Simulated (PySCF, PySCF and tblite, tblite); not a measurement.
# C₈H₁₁F: conformers and averaged spectra, part 2 of 2

PySCF and tblite. Atoms count from 0. The steps go on from the part before.

## 7. Couplings, conformer 1: B3LYP/pcJ-1+6-31G*

What the job is given:

```
{"job": {"xc": "B3LYP", "basis": {"default": "6-31G*", "H": "pcJ-1", "F": "pcJ-1"}, "nuclei": ["H", "F", "P", "Si", "B"], "kind": "j"}, "charge": 0, "multiplicity": 1}
F     -0.113024     1.062041     2.186792
C     -0.692203     0.511695     1.105293
C     -1.990978     0.464665     0.865835
C     -2.252402    -0.196107    -0.452883
C     -0.882457    -0.778939    -0.851910
C      0.162714    -0.076768     0.026586
C      1.388706    -0.882363     0.505633
C      2.311130     0.266603     0.074294
C      1.126052     0.946241    -0.625095
H     -2.773203     0.853527     1.491554
H     -2.599487     0.543984    -1.178827
H     -3.020735    -0.966502    -0.376247
H     -0.674547    -0.643961    -1.912067
H     -0.862558    -1.848813    -0.638306
H      1.396806    -1.125239     1.566385
H      1.535443    -1.794066    -0.070194
H      3.142214    -0.011965    -0.569595
H      2.690886     0.841286     0.915701
H      1.154208     0.859503    -1.709370
H      0.948289     1.985858    -0.356615
```

Log:

```text
coarse grid: 16600 points
cycle   1  E = -411.2493940688  dE =  1.291e+00  |g| = 6.095e-01  |ddm| = 3.918e+00
cycle   2  E = -411.2089459697  dE =  4.045e-02  |g| = 7.703e-01  |ddm| = 1.148e+00
cycle   3  E = -411.3322472374  dE = -1.233e-01  |g| = 8.740e-02  |ddm| = 6.421e-01
cycle   4  E = -411.3335037765  dE = -1.257e-03  |g| = 5.073e-02  |ddm| = 1.292e-01
cycle   5  E = -411.3341233883  dE = -6.196e-04  |g| = 1.153e-02  |ddm| = 5.756e-02
cycle   6  E = -411.3341492773  dE = -2.589e-05  |g| = 4.989e-03  |ddm| = 1.481e-02
cycle   7  E = -411.3341547221  dE = -5.445e-06  |g| = 1.002e-03  |ddm| = 4.859e-03
final grid: 160360 points
cycle   8  E = -411.2821830044  dE = -8.576e-05  |g| = 9.965e-03  |ddm| = 3.722e-02
cycle   9  E = -411.2821614949  dE =  2.151e-05  |g| = 1.445e-02  |ddm| = 2.195e-02
cycle  10  E = -411.2822057062  dE = -4.421e-05  |g| = 1.363e-03  |ddm| = 1.328e-02
cycle  11  E = -411.2822060130  dE = -3.067e-07  |g| = 2.784e-04  |ddm| = 1.140e-03
cycle  12  E = -411.2822060264  dE = -1.341e-08  |g| = 8.159e-05  |ddm| = 2.937e-04
cycle  13  E = -411.2822060279  dE = -1.510e-09  |g| = 2.331e-05  |ddm| = 1.064e-04
cycle  14  E = -411.2822060280  dE = -1.212e-10  |g| = 5.531e-06  |ddm| = 2.502e-05
converged SCF energy = -411.2822060280

Indirect spin-spin couplings (Hz)
  i      j    bonds     total        FC       PSO       DSO        SD
  0 F    9 H    3     -0.317     4.391    -3.622    -0.421    -0.664
  0 F   10 H    4      6.947     7.834     0.352    -1.235    -0.004
  0 F   11 H    4      4.645     5.522     0.525    -1.345    -0.058
  0 F   12 H    4      1.653     2.611     0.387    -1.484     0.138
  0 F   13 H    4     -0.508     0.101     0.568    -1.118    -0.060
  0 F   14 H    4      1.498     0.992    -0.288     1.069    -0.275
  0 F   15 H    4     -0.254     0.056     1.012    -1.249    -0.073
  0 F   16 H    5     -0.394     0.015     0.695    -1.087    -0.017
  0 F   17 H    5      0.777     0.635    -0.888     0.908     0.122
  0 F   18 H    4     -0.705    -0.467     1.165    -1.324    -0.079
  0 F   19 H    4      1.028     0.367     0.416     0.730    -0.485
  9 H   10 H    3      2.607     2.887     0.677    -0.956         -
  9 H   11 H    3      3.631     3.778     0.475    -0.622         -
  9 H   13 H    4     -0.672    -0.149     1.015    -1.538         -
  9 H   14 H    5      0.190     0.476     0.622    -0.909         -
  9 H   16 H    6     -0.366     0.005     0.882    -1.252         -
  9 H   17 H    6     -0.254     0.017     0.690    -0.961         -
  9 H   18 H    5     -0.210     0.196     0.844    -1.250         -
  9 H   19 H    5      0.219     0.456     0.430    -0.666         -
 10 H   11 H    2    -16.538   -16.251     1.867    -2.153         -
 10 H   12 H    3      9.701     9.488    -0.284     0.497         -
 10 H   13 H    3      7.710     8.444     1.533    -2.268         -
 10 H   14 H    5     -0.648    -0.258     0.910    -1.300         -
 10 H   15 H    5     -0.445    -0.142     0.767    -1.069         -
 10 H   16 H    6     -0.253    -0.002     0.621    -0.872         -
 10 H   17 H    6     -0.292    -0.013     0.671    -0.950         -
 10 H   18 H    5      0.221     0.166    -0.183     0.237         -
 10 H   19 H    5     -0.187    -0.198    -0.132     0.142         -
 11 H   12 H    3      0.481     0.948     0.983    -1.450         -
 11 H   13 H    3     11.080    10.845    -0.331     0.567         -
 11 H   14 H    5     -0.177     0.054     0.486    -0.717         -
 11 H   17 H    6     -0.354    -0.025     0.801    -1.129         -
 11 H   18 H    5     -0.418    -0.117     0.740    -1.041         -
 11 H   19 H    5     -0.516    -0.140     0.849    -1.225         -
 12 H   13 H    2    -13.872   -13.630     1.642    -1.884         -
 12 H   14 H    4     -0.856    -0.371     1.092    -1.577         -
 12 H   15 H    4     -0.278    -0.362    -0.169     0.254         -
 12 H   16 H    5     -0.194    -0.095     0.205    -0.304         -
 12 H   17 H    5     -0.281     0.117     0.930    -1.328         -
 12 H   19 H    4     -0.306    -0.102     0.433    -0.636         -
 13 H   14 H    4     -0.248    -0.224    -0.011    -0.013         -
 13 H   16 H    5     -0.314    -0.101     0.523    -0.735         -
 13 H   17 H    5     -0.373     0.006     0.928    -1.307         -
 13 H   18 H    4     -0.580    -0.342     0.582    -0.821         -
 13 H   19 H    4     -0.736    -0.206     1.221    -1.751         -
 14 H   15 H    2    -13.106   -12.784     1.708    -2.030         -
 14 H   16 H    3      3.378     3.984     1.267    -1.873         -
 14 H   17 H    3     11.542    11.368    -0.182     0.356         -
 14 H   18 H    4     -1.907    -1.187     1.470    -2.190         -
 14 H   19 H    4      2.294     2.767     0.998    -1.471         -
 15 H   16 H    3     11.610    11.477    -0.044     0.177         -
 15 H   17 H    3      8.752     9.511     1.580    -2.339         -
 15 H   19 H    4     -1.932    -1.211     1.472    -2.193         -
 16 H   17 H    2    -12.904   -12.486     1.909    -2.327         -
 16 H   18 H    3     11.555    11.424    -0.049     0.180         -
 16 H   19 H    3      3.394     4.003     1.267    -1.876         -
 17 H   18 H    3      8.869     9.632     1.570    -2.333         -
 17 H   19 H    3     11.537    11.363    -0.178     0.352         -
 18 H   19 H    2    -13.080   -12.763     1.694    -2.011         -
```

Run time: 53 s. Hardware: 1 thread of Intel Xeon 6975P-C, shared host.

Key values: HOMO -6.36 eV, LUMO 0.83 eV; dipole 1.59 D.

## 8. Couplings, conformer 2: B3LYP/pcJ-1+6-31G*

What the job is given:

```
{"job": {"xc": "B3LYP", "basis": {"default": "6-31G*", "H": "pcJ-1", "F": "pcJ-1"}, "nuclei": ["H", "F", "P", "Si", "B"], "kind": "j"}, "charge": 0, "multiplicity": 1}
F      0.102025    -2.542395     0.033819
C      0.684488    -1.329915     0.051663
C      1.984881    -1.097415     0.013653
C      2.247451     0.377455     0.016034
C      0.871304     0.998043     0.327411
C     -0.169651    -0.102520     0.070192
C     -1.420607    -0.102252     0.973663
C     -2.282973     0.341048    -0.216105
C     -1.097287     0.085886    -1.156109
H      2.767691    -1.831922    -0.035790
H      2.617708     0.692043    -0.963330
H      2.999714     0.654971     0.755502
H      0.678087     1.885143    -0.272985
H      0.831455     1.288954     1.378231
H     -1.669515    -1.097792     1.336405
H     -1.381600     0.583795     1.817582
H     -2.569504     1.389394    -0.166208
H     -3.170135    -0.258845    -0.404485
H     -0.825772     0.902898    -1.821183
H     -1.202907    -0.825897    -1.740996
```

Log:

```text
coarse grid: 16600 points
cycle   1  E = -411.2505918362  dE =  1.290e+00  |g| = 6.092e-01  |ddm| = 3.923e+00
cycle   2  E = -411.2082416242  dE =  4.235e-02  |g| = 7.758e-01  |ddm| = 1.152e+00
cycle   3  E = -411.3330790563  dE = -1.248e-01  |g| = 8.812e-02  |ddm| = 6.492e-01
cycle   4  E = -411.3343967016  dE = -1.318e-03  |g| = 5.019e-02  |ddm| = 1.317e-01
cycle   5  E = -411.3350013065  dE = -6.046e-04  |g| = 1.200e-02  |ddm| = 5.793e-02
cycle   6  E = -411.3350306087  dE = -2.930e-05  |g| = 4.848e-03  |ddm| = 1.539e-02
cycle   7  E = -411.3350358020  dE = -5.193e-06  |g| = 1.046e-03  |ddm| = 4.799e-03
final grid: 160360 points
cycle   8  E = -411.2823631083  dE = -8.892e-05  |g| = 9.802e-03  |ddm| = 3.749e-02
cycle   9  E = -411.2823418966  dE =  2.121e-05  |g| = 1.424e-02  |ddm| = 2.172e-02
cycle  10  E = -411.2823852138  dE = -4.332e-05  |g| = 1.334e-03  |ddm| = 1.315e-02
cycle  11  E = -411.2823854991  dE = -2.854e-07  |g| = 2.935e-04  |ddm| = 1.140e-03
cycle  12  E = -411.2823855129  dE = -1.375e-08  |g| = 1.120e-04  |ddm| = 3.476e-04
cycle  13  E = -411.2823855157  dE = -2.866e-09  |g| = 3.659e-05  |ddm| = 1.445e-04
cycle  14  E = -411.2823855160  dE = -3.024e-10  |g| = 1.271e-05  |ddm| = 4.170e-05
converged SCF energy = -411.2823855160

Indirect spin-spin couplings (Hz)
  i      j    bonds     total        FC       PSO       DSO        SD
  0 F    9 H    3     -0.738     3.979    -3.609    -0.441    -0.668
  0 F   10 H    4      7.055     7.975     0.334    -1.241    -0.012
  0 F   11 H    4      4.784     5.672     0.520    -1.351    -0.058
  0 F   12 H    4      1.692     2.675     0.365    -1.483     0.136
  0 F   13 H    4     -0.447     0.157     0.566    -1.117    -0.054
  0 F   14 H    4      1.931     1.445    -0.659     1.347    -0.202
  0 F   15 H    4      0.270     0.533     0.889    -0.977    -0.175
  0 F   16 H    5      0.917     1.319     0.787    -1.175    -0.013
  0 F   19 H    4      1.515     0.808     0.067     1.042    -0.402
  9 H   10 H    3      2.626     2.905     0.675    -0.954         -
  9 H   11 H    3      3.618     3.765     0.477    -0.624         -
  9 H   12 H    4     -0.166     0.444     1.261    -1.871         -
  9 H   13 H    4     -0.677    -0.155     1.011    -1.533         -
  9 H   15 H    5     -0.217     0.166     0.794    -1.178         -
  9 H   16 H    6     -0.362    -0.003     0.849    -1.208         -
  9 H   18 H    5     -0.278     0.082     0.708    -1.068         -
 10 H   11 H    2    -16.586   -16.300     1.862    -2.147         -
 10 H   12 H    3      9.766     9.548    -0.292     0.510         -
 10 H   13 H    3      7.764     8.495     1.525    -2.256         -
 10 H   14 H    5     -0.662    -0.268     0.925    -1.319         -
 10 H   15 H    5     -0.465    -0.144     0.802    -1.123         -
 10 H   16 H    6     -0.186    -0.004     0.463    -0.645         -
 10 H   17 H    6     -0.302    -0.010     0.710    -1.002         -
 10 H   18 H    5      0.218     0.048    -0.471     0.641         -
 10 H   19 H    5     -0.318    -0.207     0.164    -0.275         -
 11 H   12 H    3      0.474     0.935     0.972    -1.432         -
 11 H   13 H    3     11.077    10.835    -0.345     0.587         -
 11 H   14 H    5     -0.155     0.138     0.650    -0.943         -
 11 H   16 H    6     -0.150     0.087     0.613    -0.851         -
 11 H   17 H    6     -0.388    -0.054     0.822    -1.157         -
 11 H   18 H    5     -0.432    -0.138     0.709    -1.004         -
 11 H   19 H    5     -0.488    -0.085     0.919    -1.322         -
 12 H   13 H    2    -13.801   -13.571     1.607    -1.837         -
 12 H   14 H    4     -1.039    -0.507     1.168    -1.700         -
 12 H   15 H    4     -0.402    -0.363     0.098    -0.137         -
 12 H   16 H    5      0.288     0.072    -0.542     0.757         -
 12 H   17 H    5     -0.376    -0.006     0.842    -1.212         -
 12 H   18 H    4      0.166    -0.536    -1.578     2.280         -
 12 H   19 H    4     -0.265     0.081     0.753    -1.100         -
 13 H   14 H    4     -0.264    -0.050     0.423    -0.637         -
 13 H   17 H    5     -0.384     0.005     0.923    -1.311         -
 13 H   18 H    4     -0.598    -0.278     0.767    -1.087         -
 13 H   19 H    4     -0.229     0.313     1.258    -1.800         -
 14 H   15 H    2    -13.429   -13.110     1.682    -2.001         -
 14 H   16 H    3      9.119     9.876     1.569    -2.327         -
 14 H   17 H    3     11.700    11.544    -0.117     0.273         -
 14 H   18 H    4     -1.937    -1.217     1.466    -2.185         -
 15 H   16 H    3     11.487    11.342    -0.068     0.213         -
 15 H   17 H    3      3.246     3.862     1.294    -1.909         -
 15 H   18 H    4      2.242     2.723     0.995    -1.476         -
 15 H   19 H    4     -1.944    -1.226     1.475    -2.193         -
 16 H   17 H    2    -12.840   -12.420     1.946    -2.366         -
 16 H   18 H    3     11.338    11.198    -0.069     0.208         -
 16 H   19 H    3      8.880     9.641     1.569    -2.331         -
 17 H   18 H    3      3.265     3.881     1.287    -1.903         -
 17 H   19 H    3     11.503    11.346    -0.113     0.270         -
 18 H   19 H    2    -13.286   -12.977     1.676    -1.986         -
```

It took 52 s on 1 thread of Intel Xeon 6975P-C, shared host.

In short: HOMO -6.36 eV, LUMO 0.78 eV; dipole 1.60 D.

## 9. Boltzmann average: properties at wB97X-D/pcSseg-1 in acetone

What the job is given:

```
{"job": {"study": "conf", "smiles": "FC1=CCCC12CCC2", "search": {"seed": 5143, "n_embed": 60, "ff_keep": 14, "window": 3.0, "nmax": 4, "temps": [220, 260, 298.15, 340, 380], "t_ref": 298.15, "order": 0.002}, "level": {"nmr": {"xc": "wB97X-D", "basis": "pcSseg-1", "solvent": "acetone"}, "sp": {"xc": "B3LYP", "basis": "def2-SVP", "solvent": "acetone"}, "j": {"xc": "B3LYP", "basis": {"default": "6-31G*", "H": "pcJ-1", "F": "pcJ-1"}, "nuclei": ["H", "F", "P", "Si", "B"]}}, "kind": "conf"}, "charge": 0, "multiplicity": 1}
F      0.102025    -2.542395     0.033819
C      0.684488    -1.329915     0.051663
C      1.984881    -1.097415     0.013653
C      2.247451     0.377455     0.016034
C      0.871304     0.998043     0.327411
C     -0.169651    -0.102520     0.070192
C     -1.420607    -0.102252     0.973663
C     -2.282973     0.341048    -0.216105
C     -1.097287     0.085886    -1.156109
H      2.767691    -1.831922    -0.035790
H      2.617708     0.692043    -0.963330
H      2.999714     0.654971     0.755502
H      0.678087     1.885143    -0.272985
H      0.831455     1.288954     1.378231
H     -1.669515    -1.097792     1.336405
H     -1.381600     0.583795     1.817582
H     -2.569504     1.389394    -0.166208
H     -3.170135    -0.258845    -0.404485
H     -0.825772     0.902898    -1.821183
H     -1.202907    -0.825897    -1.740996
```

Log:

```text
conformer  sym    E(xTB)   E(DFT)   G(298.15 K)  weight  dipole/D
    1     C1      0.039    0.071    0.028   0.4880    1.875
    2     C1      0.000    0.000    0.000   0.5120    1.855

mean shielding (ppm) by class
class atoms           220 K      260 K   298.15 K      340 K      380 K
  0 F  0            322.556    322.551    322.547    322.543    322.541
  1 C  1              9.153      9.146       9.14      9.136      9.132
  2 C  2             78.159      78.16     78.162     78.163     78.164
  3 C  3            159.705    159.704    159.704    159.704    159.704
  4 C  4            146.004    146.003    146.002    146.002    146.001
  5 C  5            140.423    140.421    140.419    140.417    140.416
  6 C  6,8            155.4    155.395    155.391    155.388    155.386
  7 C  7            173.019    173.016    173.013    173.011     173.01
  8 H  9             26.666     26.666     26.666     26.666     26.666
  9 H  10,11         29.463     29.463     29.463     29.463     29.463
 10 H  12,13         29.641     29.642     29.642     29.642     29.643
 11 H  14,19         29.458     29.459     29.459      29.46     29.461
 12 H  15,18          29.79     29.789     29.788     29.787     29.786
 13 H  16            29.949      29.95     29.951     29.951     29.951
 14 H  17            29.983     29.982     29.982     29.981     29.981
```

The search (ETKDG and KDG, MMFF94s, GFN2-xTB) embedded 60 structures, kept 2 distinct ones after the force field and 2 after xTB; 2 were carried on (window 3.0 kcal/mol at the search's own energies). Energies: B3LYP/def2-SVP in acetone with D3(BJ).

The conformers at 298 K:

```
no.  group  mirror pair  ΔE xTB  ΔE DFT    ΔG  weight (%)  μ (D)     A, B, C (GHz)
  1     C1          yes    0.04    0.07  0.03        48.8   1.88  2.54, 1.58, 1.18
  2     C1          yes    0.00    0.00  0.00        51.2   1.85  2.49, 1.57, 1.16
```

Energies in kcal/mol. ΔG holds xTB vibrations and rotation, symmetry numbers and mirror pairs.

Weights (%) by temperature:

```
no.  220 K  260 K  298 K  340 K  380 K
  2   51.9   51.5   51.2   50.9   50.7
  1   48.1   48.5   48.8   49.1   49.3
```

How the weights hang on the way they are made:

```
                                  scheme    2   1  mean μ (D)
                         DFT free energy   51  49        1.86
            DFT energy, symmetry counted   53  47        1.86
                        DFT energy alone   53  47        1.86
            xTB energy, symmetry counted   52  48        1.86
                         xTB free energy   50  50        1.86
                   lowest conformer only  100   0        1.85
                           equal weights   50  50        1.86
conformers found from three starts alone  100   0        1.85
```

Shifts against references run at the same level (¹H TMS 31.81, ¹³C TMS 188.0 ppm of shielding), by class of atoms, at 298 K:

```
   atoms                       environment      no. 2      no. 1    average
      C1   fully substituted alkene carbon      178.0      179.7      178.8
      C2                         alkene CH      110.0      109.6      109.8
      C5     allylic quaternary sp3 carbon       47.3       47.8       47.5
      C4                 sp3 CH2 in a ring       41.9       42.0       42.0
  C6, C8                 sp3 CH2 in a ring       32.0       33.1       32.6
      C3                   allylic sp3 CH2       28.2       28.3       28.2
      C7                 sp3 CH2 in a ring       14.6       15.3       14.9
      H9          hydrogen on an alkene CH       5.14       5.14       5.14
H14, H19  hydrogen on an sp3 CH2 in a ring       2.45       2.24       2.35
H10, H11    hydrogen on an allylic sp3 CH2       2.37       2.32       2.34
H12, H13  hydrogen on an sp3 CH2 in a ring       2.24       2.09       2.16
H15, H18  hydrogen on an sp3 CH2 in a ring       1.87       2.18       2.02
     H16  hydrogen on an sp3 CH2 in a ring       1.93       1.78       1.86
     H17  hydrogen on an sp3 CH2 in a ring       1.73       1.92       1.82
      F0                  vinylic fluorine  323.1 (σ)  321.9 (σ)  322.5 (σ)
```

Couplings (Hz, B3LYP/pcJ-1+6-31G*; one pair named for each class), from conformers that hold 100 % of the weight:

```
   pair  bonds  no. 2  no. 1  average
H10–H11      2  -16.6  -16.5    -16.6
H12–H13      2  -13.8  -13.9    -13.8
H14–H15      2  -13.4  -13.1    -13.2
H16–H17      2  -12.8  -12.9    -12.9
H14–H17      3   11.6   11.5     11.6
H15–H16      3   11.4   11.6     11.5
H10–H12      3   10.4   10.4     10.4
H14–H16      3    9.0    3.4      6.3
H15–H17      3    3.3    8.8      6.0
H10–H13      3    4.1    4.1      4.1
 H9–H10      3    3.1    3.1      3.1
  F0–H9      3   -0.7   -0.3     -0.5
 F0–H10      4    5.9    5.8      5.9
H14–H18      4   -1.9   -1.9     -1.9
 F0–H14      4    1.7    1.3      1.5
H15–H18      4    2.2    0.0      1.1
H14–H19      4    0.0    2.3      1.1
H12–H14      4   -0.6   -0.8     -0.7
 F0–H12      4    0.6    0.6      0.6
```

Effective distances for nuclear Overhauser effects, ⟨r⁻⁶⟩^(−1/6) over all pairs of two classes (Å): H16···H17 1.77; H14···H15 1.99; H14···H17 2.44; H15···H16 2.45; H10···H12 2.54; H12···H15 2.63; H9···H10 2.65; H14···H16 3.01.

## 10. Outcome

What follows sums up all 2 parts.

```
                                         quantity                                                value
                                       conformers  2; the first in weight is no. 2 (C1), 51 % at 298 K
                          root-mean-square dipole                                               1.86 D
averaged ¹³C shifts (wB97X-D/pcSseg-1 in acetone)       178.8, 109.8, 47.5, 42.0, 32.6, 28.2, 14.9 ppm
 averaged ¹H shifts (wB97X-D/pcSseg-1 in acetone)         5.14, 2.35, 2.34, 2.16, 2.02, 1.86, 1.82 ppm
```

In words: Conformer 2 leads with 51 % at 298 K, and its share goes from 52 % at 220 K to 51 % at 380 K. Among conformers over 5 %, H15, H18 differ by 0.31 ppm, while the average moves by 0.00 ppm from 220 to 380 K. Among vicinal couplings, H14–H16 differs most between the conformers listed (9.0 for no. 2, 3.4 for no. 1; average 6.3 Hz).
